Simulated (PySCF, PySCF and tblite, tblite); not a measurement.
# C₅H₇NO: conformers and averaged spectra

Aim: find the conformers of C₅H₇NO (`C/C(C#N)=C\CO`), weigh them, and average their properties.

Computed with tblite 0.8.0 (tight binding) and PySCF 2.14.0 (DFT, with response routines of our own); each step states its level. Atoms count from 0 throughout.

## 1. The molecule as given

14 atoms, charge 0, multiplicity 1; geometry from: MMFF94s geometry.

Bonds of the start (Å): C0–C1 1.51, C0–H7 1.09, C0–H8 1.10, C0–H9 1.11, C1–C2 1.41, C1–C4 1.35, C2–N3 1.18, C4–C5 1.49, C4–H10 1.09, C5–H11 1.10, C5–H12 1.09, C5–O6 1.42, O6–H13 0.97.

## 2. GFN2-xTB relaxation, conformer 1

The job: settings as JSON, then the geometry in Å.

```
{"job": {"xc": "GFN2-xTB", "basis": "xTB", "kind": "relax"}, "charge": 0, "multiplicity": 1}
C     -1.439200    -0.827100     0.466500
C     -0.829100     0.363300    -0.228500
C     -1.697600     1.410500    -0.612600
N     -2.418100     2.277700    -0.952500
C      0.495300     0.499300    -0.448100
C      1.574600    -0.483700    -0.162600
O      2.254000    -0.075200     1.014200
H     -0.711100    -1.460200     0.972100
H     -1.993400    -1.437500    -0.255300
H     -2.155600    -0.491900     1.243200
H      0.840000     1.413000    -0.941000
H      1.206700    -1.504900    -0.017800
H      2.292400    -0.510600    -0.976100
H      2.580600     0.827000     0.876400
```

Command:

```sh
OMP_NUM_THREADS=1 python ens_run.py task.json out
```

One launch serves the whole session.

Output:

```text
step      E/eV     max force
  0    -576.37516    3.541
  1    -576.10175   11.900
  2    -576.46270    1.021
  3    -576.47500    0.428
  4    -576.48812    0.627
  5    -576.49426    0.420
  6    -576.49894    0.152
  7    -576.50082    0.129
  8    -576.50239    0.132
  9    -576.50328    0.077
 10    -576.50402    0.077
 11    -576.50464    0.091
 12    -576.50528    0.088
 13    -576.50578    0.052
 14    -576.50607    0.038
 15    -576.50607    0.038
 16    -576.50616    0.039
 17    -576.50621    0.160
 18    -576.50640    0.031
 19    -576.50645    0.034
 20    -576.50657    0.036
 21    -576.50663    0.031
 22    -576.50671    0.032
 23    -576.50682    0.049
 24    -576.50693    0.041
 25    -576.50702    0.023
 26    -576.50710    0.028
 27    -576.50719    0.045
 28    -576.50727    0.038
 29    -576.50732    0.018
 30    -576.50735    0.015
 31    -576.50736    0.017
 32    -576.50738    0.015
 33    -576.50739    0.009
 34    -576.50740    0.009
 35    -576.50742    0.021
 36    -576.50745    0.031
 37    -576.50750    0.033
 38    -576.50756    0.032
 39    -576.50764    0.037
 40    -576.50774    0.038
 41    -576.50788    0.049
 42    -576.50801    0.042
 43    -576.50811    0.033
 44    -576.50822    0.032
 45    -576.50835    0.050
 46    -576.50853    0.060
 47    -576.50871    0.046
 48    -576.50888    0.044
 49    -576.50907    0.039
 50    -576.50934    0.076
 51    -576.50981    0.101
 52    -576.51043    0.092
 53    -576.51019    0.160
 54    -576.51104    0.117
 55    -576.51112    0.207
 56    -576.51230    0.052
 57    -576.51291    0.066
 58    -576.51352    0.108
 59    -576.51463    0.086
 60    -576.51591    0.083
 61    -576.51673    0.082
 62    -576.51841    0.180
 63    -576.52050    0.176
 64    -576.52209    0.142
 65    -576.52357    0.089
 66    -576.52400    0.070
 67    -576.52457    0.064
 68    -576.52497    0.055
 69    -576.52544    0.057
 70    -576.52595    0.063
 71    -576.52659    0.079
 72    -576.52749    0.082
 73    -576.52854    0.111
 74    -576.52977    0.108
 75    -576.53077    0.153
 76    -576.53226    0.089
 77    -576.53334    0.068
 78    -576.53441    0.071
 79    -576.53540    0.114
 80    -576.53616    0.150
 81    -576.53682    0.097
 82    -576.53718    0.383
 83    -576.53841    0.074
 84    -576.53918    0.080
 85    -576.54003    0.129
 86    -576.54079    0.128
 87    -576.54112    0.120
 88    -576.54222    0.151
 89    -576.54302    0.097
 90    -576.54415    0.042
 91    -576.54437    0.034
 92    -576.54460    0.033
 93    -576.54473    0.031
 94    -576.54494    0.037
 95    -576.54519    0.039
 96    -576.54555    0.042
 97    -576.54610    0.056
 98    -576.54684    0.085
 99    -576.54786    0.105
100    -576.54887    0.104
101    -576.55028    0.073
102    -576.55103    0.061
103    -576.55189    0.067
104    -576.55231    0.070
105    -576.55286    0.069
106    -576.55331    0.058
107    -576.55371    0.055
108    -576.55398    0.046
109    -576.55429    0.045
110    -576.55476    0.045
111    -576.55494    0.039
112    -576.55512    0.033
113    -576.55528    0.031
114    -576.55541    0.033
115    -576.55559    0.036
116    -576.55572    0.036
117    -576.55581    0.028
118    -576.55588    0.022
119    -576.55595    0.022
120    -576.55600    0.020
121    -576.55604    0.020
122    -576.55608    0.019
123    -576.55613    0.022
124    -576.55618    0.018
125    -576.55623    0.020
126    -576.55627    0.017
127    -576.55632    0.021
128    -576.55636    0.017
129    -576.55638    0.013
130    -576.55640    0.010
131    -576.55641    0.010
132    -576.55643    0.014
133    -576.55645    0.019
134    -576.55648    0.020
135    -576.55651    0.017
136    -576.55656    0.019
137    -576.55661    0.021
138    -576.55666    0.024
139    -576.55672    0.022
140    -576.55676    0.019
141    -576.55679    0.014
142    -576.55682    0.015
143    -576.55684    0.017
144    -576.55686    0.016
145    -576.55689    0.017
146    -576.55691    0.029
147    -576.55693    0.016
148    -576.55696    0.018
149    -576.55700    0.021
150    -576.55708    0.026
151    -576.55720    0.031
152    -576.55733    0.033
153    -576.55746    0.031
154    -576.55756    0.030
155    -576.55763    0.026
156    -576.55767    0.032
157    -576.55773    0.021
158    -576.55777    0.010
159    -576.55780    0.012
160    -576.55782    0.014
161    -576.55785    0.015
162    -576.55788    0.015
163    -576.55790    0.014
164    -576.55792    0.016
165    -576.55793    0.006
166    -576.55794    0.008
167    -576.55795    0.009
168    -576.55796    0.009
169    -576.55797    0.011
170    -576.55797    0.009
171    -576.55798    0.005
172    -576.55798    0.004
```

Relaxing gained 0.183 eV and moved the atoms by 0.88 Å on average (rms).

GFN2-xTB relaxation, conformer 2:

The job: settings as JSON, then the geometry in Å.

```
{"job": {"xc": "GFN2-xTB", "basis": "xTB", "kind": "relax"}, "charge": 0, "multiplicity": 1}
C     -1.404900    -0.759200     0.718400
C     -0.846100     0.490100     0.103300
C     -1.735400     1.591600     0.082000
N     -2.473100     2.469500     0.075100
C      0.381000     0.642000    -0.400900
C      1.443300    -0.409600    -0.454500
O      2.582200     0.149700    -1.065500
H     -0.710300    -1.613600     0.573700
H     -2.393000    -0.993800     0.252600
H     -1.569300    -0.591100     1.810400
H      0.685300     1.590400    -0.820100
H      1.681700    -0.754500     0.565300
H      1.083900    -1.279200    -1.030000
H      3.281500    -0.509700    -1.110800
```

Output:

```text
step      E/eV     max force
  0    -576.45726    0.858
  1    -576.48175    0.433
  2    -576.49063    0.264
  3    -576.49164    0.143
  4    -576.49176    0.384
  5    -576.49218    0.150
  6    -576.49232    0.030
  7    -576.49235    0.024
  8    -576.49240    0.029
  9    -576.49241    0.016
 10    -576.49242    0.007
 11    -576.49243    0.008
 12    -576.49243    0.007
 13    -576.49244    0.008
 14    -576.49245    0.008
 15    -576.49246    0.011
 16    -576.49247    0.011
 17    -576.49248    0.011
 18    -576.49249    0.009
 19    -576.49251    0.011
 20    -576.49252    0.009
 21    -576.49252    0.009
 22    -576.49253    0.005
 23    -576.49253    0.004
 24    -576.49253    0.004
 25    -576.49253    0.004
```

Relaxing gained 0.035 eV and moved the atoms by 0.01 Å on average (rms).

**GFN2-xTB relaxation, conformer 3**

The job: settings as JSON, then the geometry in Å.

```
{"job": {"xc": "GFN2-xTB", "basis": "xTB", "kind": "relax"}, "charge": 0, "multiplicity": 1}
C     -1.207100    -1.049200     0.244400
C     -0.907000     0.411000     0.016500
C     -2.000800     1.309400     0.002500
N     -2.903500     2.061000    -0.036800
C      0.335600     0.901300    -0.171100
C      1.660300     0.211800    -0.171600
O      1.607300    -1.040200     0.473800
H     -2.255900    -1.259600     0.005500
H     -1.049900    -1.323700     1.294000
H     -0.617000    -1.695400    -0.394000
H      0.423800     1.972300    -0.370600
H      2.017700     0.071800    -1.192800
H      2.382700     0.834600     0.381000
H      2.513300    -1.405500     0.471300
```

Output:

```text
step      E/eV     max force
  0    -576.33361    3.268
  1    -576.11738   10.596
  2    -576.40824    0.960
  3    -576.41863    0.433
  4    -576.43146    0.614
  5    -576.43759    0.404
  6    -576.44017    0.099
  7    -576.44115    0.091
  8    -576.44210    0.150
  9    -576.44286    0.115
 10    -576.44340    0.053
 11    -576.44371    0.047
 12    -576.44400    0.058
 13    -576.44435    0.061
 14    -576.44476    0.054
 15    -576.44507    0.038
 16    -576.44507    0.038
 17    -576.44517    0.056
 18    -576.44523    0.109
 19    -576.44535    0.021
 20    -576.44539    0.027
 21    -576.44547    0.038
 22    -576.44551    0.027
 23    -576.44557    0.024
 24    -576.44563    0.040
 25    -576.44569    0.037
 26    -576.44576    0.023
 27    -576.44583    0.029
 28    -576.44591    0.034
 29    -576.44598    0.031
 30    -576.44602    0.017
 31    -576.44605    0.017
 32    -576.44609    0.022
 33    -576.44611    0.019
 34    -576.44612    0.008
 35    -576.44613    0.008
 36    -576.44614    0.015
 37    -576.44616    0.024
 38    -576.44618    0.024
 39    -576.44619    0.016
 40    -576.44621    0.011
 41    -576.44623    0.024
 42    -576.44626    0.041
 43    -576.44632    0.047
 44    -576.44640    0.042
 45    -576.44648    0.028
 46    -576.44656    0.036
 47    -576.44665    0.063
 48    -576.44676    0.067
 49    -576.44685    0.039
 50    -576.44692    0.018
 51    -576.44697    0.030
 52    -576.44703    0.046
 53    -576.44710    0.043
 54    -576.44718    0.020
 55    -576.44726    0.024
 56    -576.44739    0.057
 57    -576.44762    0.104
 58    -576.44802    0.143
 59    -576.44858    0.139
 60    -576.44880    0.129
 61    -576.44825    0.174
 62    -576.45007    0.067
 63    -576.45047    0.062
 64    -576.45137    0.126
 65    -576.45193    0.068
 66    -576.45239    0.052
 67    -576.45302    0.061
 68    -576.45333    0.045
 69    -576.45366    0.052
 70    -576.45413    0.057
 71    -576.45462    0.073
 72    -576.45533    0.090
 73    -576.45597    0.082
 74    -576.45602    0.108
 75    -576.45700    0.061
 76    -576.45734    0.050
 77    -576.45815    0.050
 78    -576.45850    0.050
 79    -576.45895    0.038
 80    -576.45909    0.044
 81    -576.45921    0.042
 82    -576.45939    0.038
 83    -576.45980    0.075
 84    -576.45989    0.081
 85    -576.46005    0.040
 86    -576.46014    0.029
 87    -576.46034    0.034
 88    -576.46048    0.029
 89    -576.46061    0.031
 90    -576.46069    0.018
 91    -576.46074    0.014
 92    -576.46078    0.015
 93    -576.46083    0.020
 94    -576.46087    0.015
 95    -576.46091    0.015
 96    -576.46093    0.016
 97    -576.46096    0.017
 98    -576.46099    0.022
 99    -576.46103    0.019
100    -576.46107    0.016
101    -576.46111    0.017
102    -576.46115    0.017
103    -576.46120    0.018
104    -576.46124    0.013
105    -576.46127    0.013
106    -576.46128    0.010
107    -576.46130    0.011
108    -576.46133    0.014
109    -576.46136    0.017
110    -576.46141    0.019
111    -576.46148    0.025
112    -576.46158    0.025
113    -576.46168    0.025
114    -576.46176    0.026
115    -576.46182    0.022
116    -576.46190    0.023
117    -576.46197    0.020
118    -576.46203    0.026
119    -576.46209    0.023
120    -576.46217    0.018
121    -576.46228    0.023
122    -576.46238    0.022
123    -576.46248    0.030
124    -576.46256    0.020
125    -576.46266    0.038
126    -576.46277    0.024
127    -576.46295    0.024
128    -576.46302    0.026
129    -576.46308    0.026
130    -576.46313    0.017
131    -576.46316    0.015
132    -576.46318    0.014
133    -576.46320    0.012
134    -576.46322    0.010
135    -576.46325    0.012
136    -576.46327    0.016
137    -576.46331    0.015
138    -576.46335    0.012
139    -576.46339    0.013
140    -576.46341    0.014
141    -576.46343    0.012
142    -576.46344    0.009
143    -576.46345    0.006
144    -576.46346    0.006
145    -576.46346    0.006
146    -576.46346    0.006
147    -576.46346    0.004
148    -576.46347    0.002
```

Hardware: 1 thread of Intel Xeon at 2.50GHz, shared host.

Relaxing gained 0.130 eV and moved the atoms by 0.39 Å on average (rms).

## 3. Shieldings, conformer 1: B3LYP/pcSseg-1 in water

The job: settings as JSON, then the geometry in Å.

```
{"job": {"xc": "B3LYP", "basis": "pcSseg-1", "solvent": "water", "kind": "nmr", "pop": true}, "charge": 0, "multiplicity": 1}
C     -1.468347    -0.922652     0.105636
C     -0.843808     0.427119    -0.097104
C     -1.725822     1.496590    -0.370331
N     -2.454613     2.353128    -0.595977
C      0.472574     0.657493    -0.038547
C      1.489919    -0.406327     0.229669
O      2.805734     0.074261     0.305688
H     -1.219187    -1.307007     1.094380
H     -1.088539    -1.628829    -0.632621
H     -2.550004    -0.865780     0.012698
H      0.855441     1.658771    -0.184794
H      1.294729    -0.877392     1.199934
H      1.406035    -1.195010    -0.539113
H      3.025211     0.535161    -0.511686
```

Output:

```text
coarse grid: 11920 points
cycle   1  E = -324.4943925355  dE =  9.034e-01  |g| = 7.415e-01  |ddm| = 3.465e+00
cycle   2  E = -324.3330312563  dE =  1.614e-01  |g| = 1.179e+00  |ddm| = 2.027e+00
cycle   3  E = -324.5886089287  dE = -2.556e-01  |g| = 2.123e-01  |ddm| = 1.396e+00
cycle   4  E = -324.5977939311  dE = -9.185e-03  |g| = 7.254e-02  |ddm| = 1.913e-01
cycle   5  E = -324.5987834913  dE = -9.896e-04  |g| = 1.731e-02  |ddm| = 6.432e-02
cycle   6  E = -324.5988446885  dE = -6.120e-05  |g| = 4.698e-03  |ddm| = 1.771e-02
cycle   7  E = -324.5988493525  dE = -4.664e-06  |g| = 1.665e-03  |ddm| = 4.961e-03
final grid: 115848 points
cycle   8  E = -324.6641870752  dE = -3.516e-05  |g| = 6.425e-03  |ddm| = 3.301e-02
cycle   9  E = -324.6641787049  dE =  8.370e-06  |g| = 8.679e-03  |ddm| = 1.175e-02
cycle  10  E = -324.6641969855  dE = -1.828e-05  |g| = 1.356e-03  |ddm| = 7.240e-03
cycle  11  E = -324.6641974223  dE = -4.368e-07  |g| = 2.093e-04  |ddm| = 1.209e-03
cycle  12  E = -324.6641974314  dE = -9.157e-09  |g| = 7.693e-05  |ddm| = 2.189e-04
cycle  13  E = -324.6641974327  dE = -1.242e-09  |g| = 2.210e-05  |ddm| = 7.971e-05
cycle  14  E = -324.6641974327  dE = -7.901e-11  |g| = 7.349e-06  |ddm| = 2.492e-05
converged SCF energy = -324.6641974327

GIAO shielding tensors (ppm)
atom      isotropic    diamagn.    paramagn.     s11        s22        s33       span
  0 C      164.620     245.134     -80.514    152.075    159.650    182.134     30.059
  1 C       70.369     260.764    -190.395    -34.450     92.019    153.539    187.989
  2 C       53.459     259.373    -205.915    -73.729    -55.439    289.544    363.274
  3 N      -19.072     345.123    -364.194   -155.919   -140.133    238.837    394.756
  4 C       11.455     253.625    -242.170   -105.811     17.841    122.335    228.146
  5 C      112.656     245.365    -132.709     92.015     99.450    146.503     54.489
  6 O      310.110     387.560     -77.449    273.355    310.494    346.482     73.127
  7 H       29.854      29.089       0.764     26.019     28.194     35.349      9.330
  8 H       29.870      29.267       0.602     26.131     28.240     35.238      9.107
  9 H       29.861      27.942       1.919     25.518     29.189     34.875      9.357
 10 H       24.622      32.837      -8.214     20.852     24.021     28.995      8.143
 11 H       27.029      29.529      -2.501     22.448     28.049     30.589      8.141
 12 H       26.748      30.069      -3.321     21.649     27.860     30.735      9.086
 13 H       30.244      30.998      -0.754     21.860     27.121     41.752     19.892
```

It took 47 s on 1 thread of Intel Xeon at 2.50GHz, shared host; peak memory 0.82 GiB.

Key values: HOMO -7.26 eV, LUMO -1.40 eV; dipole 4.88 D.

## 4. Shieldings, conformer 2: B3LYP/pcSseg-1 in water

The job: settings as JSON, then the geometry in Å.

```
{"job": {"xc": "B3LYP", "basis": "pcSseg-1", "solvent": "water", "kind": "nmr", "pop": false}, "charge": 0, "multiplicity": 1}
C     -1.400707    -0.759511     0.716399
C     -0.847264     0.492898     0.102057
C     -1.737178     1.593570     0.080709
N     -2.475181     2.471165     0.073162
C      0.380278     0.645964    -0.401050
C      1.439570    -0.407993    -0.452882
O      2.580860     0.145262    -1.064488
H     -0.725348    -1.597801     0.574238
H     -2.365916    -0.998521     0.271326
H     -1.558042    -0.609657     1.784716
H      0.685626     1.594216    -0.819638
H      1.675498    -0.752674     0.567556
H      1.076814    -1.277528    -1.026156
H      3.277789    -0.516789    -1.106870
```

Output:

```text
coarse grid: 11920 points
cycle   1  E = -324.4950431023  dE =  8.995e-01  |g| = 7.427e-01  |ddm| = 3.477e+00
cycle   2  E = -324.3345444456  dE =  1.605e-01  |g| = 1.179e+00  |ddm| = 1.768e+00
cycle   3  E = -324.5898189222  dE = -2.553e-01  |g| = 2.080e-01  |ddm| = 1.169e+00
cycle   4  E = -324.5985035910  dE = -8.685e-03  |g| = 7.347e-02  |ddm| = 1.875e-01
cycle   5  E = -324.5995288567  dE = -1.025e-03  |g| = 1.644e-02  |ddm| = 6.091e-02
cycle   6  E = -324.5995856571  dE = -5.680e-05  |g| = 3.792e-03  |ddm| = 1.568e-02
cycle   7  E = -324.5995886711  dE = -3.014e-06  |g| = 1.284e-03  |ddm| = 3.885e-03
final grid: 115848 points
cycle   8  E = -324.6646975828  dE = -3.390e-05  |g| = 6.161e-03  |ddm| = 2.854e-02
cycle   9  E = -324.6646911678  dE =  6.415e-06  |g| = 8.026e-03  |ddm| = 1.064e-02
cycle  10  E = -324.6647066955  dE = -1.553e-05  |g| = 1.235e-03  |ddm| = 6.530e-03
cycle  11  E = -324.6647070420  dE = -3.464e-07  |g| = 2.428e-04  |ddm| = 1.124e-03
cycle  12  E = -324.6647070507  dE = -8.733e-09  |g| = 1.418e-04  |ddm| = 2.400e-04
cycle  13  E = -324.6647070545  dE = -3.753e-09  |g| = 5.482e-05  |ddm| = 1.217e-04
cycle  14  E = -324.6647070551  dE = -6.287e-10  |g| = 9.876e-06  |ddm| = 4.804e-05
converged SCF energy = -324.6647070551

GIAO shielding tensors (ppm)
atom      isotropic    diamagn.    paramagn.     s11        s22        s33       span
  0 C      163.254     245.077     -81.823    147.954    161.178    180.630     32.676
  1 C       69.666     259.617    -189.952    -34.202     91.736    151.463    185.665
  2 C       53.829     259.173    -205.344    -71.486    -56.572    289.546    361.032
  3 N      -19.477     344.668    -364.145   -162.674   -140.743    244.986    407.660
  4 C       16.062     251.167    -235.105    -98.649     21.584    125.251    223.899
  5 C      112.888     244.666    -131.779     93.883     98.723    146.057     52.174
  6 O      315.639     385.305     -69.666    260.096    294.448    392.373    132.278
  7 H       29.888      30.551      -0.663     25.082     29.904     34.678      9.596
  8 H       29.866      27.528       2.338     25.939     28.239     35.418      9.479
  9 H       29.788      27.805       1.983     26.109     27.665     35.589      9.479
 10 H       24.841      31.850      -7.008     21.039     23.963     29.522      8.482
 11 H       26.570      30.131      -3.561     21.517     27.613     30.579      9.063
 12 H       26.509      29.944      -3.435     21.497     27.443     30.587      9.090
 13 H       30.244      28.698       1.546     20.563     26.273     43.896     23.333
```

Run time: 39 s. Hardware: 1 thread of Intel Xeon at 2.50GHz, shared host; peak memory 0.84 GiB.

Key values: HOMO -7.17 eV, LUMO -1.29 eV; dipole 7.39 D.

(Continued in part 2 of 3.)
